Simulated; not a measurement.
# CdAu: a trial structure relaxed, part 4 of 4

Aim: relax CdAu from this start, FeSi (B20) type (P2_13, No. 198), and see where it ends.

DFT PBE, scalar-relativistic, plane waves, PAW.

## Step 5: Changed: ecutrho_ratio 6

The input, input.yaml:

```yaml
crystal:
  lattice:
    - [5.4198022702, 0.0, 0.0]
    - [0.0, 5.4198022702, 0.0]
    - [0.0, 0.0, 5.4198022702]
  atoms:
    - { symbol: Cd, position: [0.1543653194, 0.1543653194, 0.1543653194] }
    - { symbol: Cd, position: [0.3456346806, 0.8456346806, 0.6543653194] }
    - { symbol: Cd, position: [0.6543653194, 0.3456346806, 0.8456346806] }
    - { symbol: Cd, position: [0.8456346806, 0.6543653194, 0.3456346806] }
    - { symbol: Au, position: [0.8467938189, 0.8467938189, 0.8467938189] }
    - { symbol: Au, position: [0.6532061811, 0.1532061811, 0.3467938189] }
    - { symbol: Au, position: [0.3467938189, 0.6532061811, 0.1532061811] }
    - { symbol: Au, position: [0.1532061811, 0.3467938189, 0.6532061811] }
basis:
  ecutwfc: 420
  ecutrho_ratio: 6
kpoints:
  mp_grid: { grid: [8, 8, 8] }
hamiltonian:
  xc: pbe
scf:
  occupations: { method: gaussian, width: 0.1 }
output:
  forces: true
  eigenvalues: true
  stress: true
```

Started as:

```bash
$ dft run input.yaml --threads 1 --pin off --max-ram 2560MiB --backend cpu --events-out ev --progress --plain --runs-dir out
```

Output, cut to the lines that bear on the results:

```text
Warning: RAYON_NUM_THREADS=1 ignored (pool sized by the plan → 1); use --threads N
[...]
Pseudopotentials: kind: paw
Pseudopotential: Cd, paw, valence charge 20, recommended cutoff 420 eV (normal), Cd.paw
Pseudopotential: Au, paw, valence charge 19, recommended cutoff 420 eV (normal), Au.paw
Functional definition: PBE
[...]
Crystal: 8 atoms, lattice volume = 159.203 Å³
[...]
  atom   5  Au     0.00022295     0.00022295     0.00022295
  atom   6  Au    -0.00022295    -0.00022295     0.00022295
  atom   7  Au     0.00022295    -0.00022295    -0.00022295
  atom   8  Au    -0.00022295     0.00022295    -0.00022295
[...]
--- Stress (GPa, compression-positive) ---
        0.009970      -0.000000       0.000000
       -0.000000       0.009970       0.000000
        0.000000       0.000000       0.009970
  P = ⅓ Tr σ = 0.0100 GPa (0.100 kbar)
--- Band table (eV; the first three rows and the last of 45) ---
[...]
```

It took 51 s on 1 thread of Arm Neoverse V2, shared host; peak memory 0.7 GiB.

```csv
run,ending,energy change,pressure (GPa),gap (eV),force (eV/Å),cycles,time
step 4,converged,0,0.0,0.00,0.00,-,4.7 min
variant,converged,0.0 meV/atom,0.0,0.00,0.00,6,51 s
```

Changing the numerical grids leaves the energy as it was (0.0 meV/atom).

## Step 6: Results

This closing draws on all 4 parts. Changes of volume or cell count from the first structure of part 1.

Formation energies count from the elements, computed with the same settings in runs not shown here.

```
                          quantity                                                                      value
                              cell  a = 5.420 Å, b = 5.420 Å, c = 5.420 Å, α = 90.00°, β = 90.00°, γ = 90.00°
                       space group                                                            P2_13 (No. 198)
                            volume                                                              19.90 Å³/atom
                   gap on the mesh                                                               none (metal)
formation energy from the elements                                                             -0.157 eV/atom
```

**Reading.** The space group stayed P2_13, and from the first guess the volume went from 18.21 to 19.90 Å³/atom. With -0.16 eV/atom it lies under the elements, which doesn't yet make it stable against other compounds of them. The runs treat Au without spin-orbit coupling.
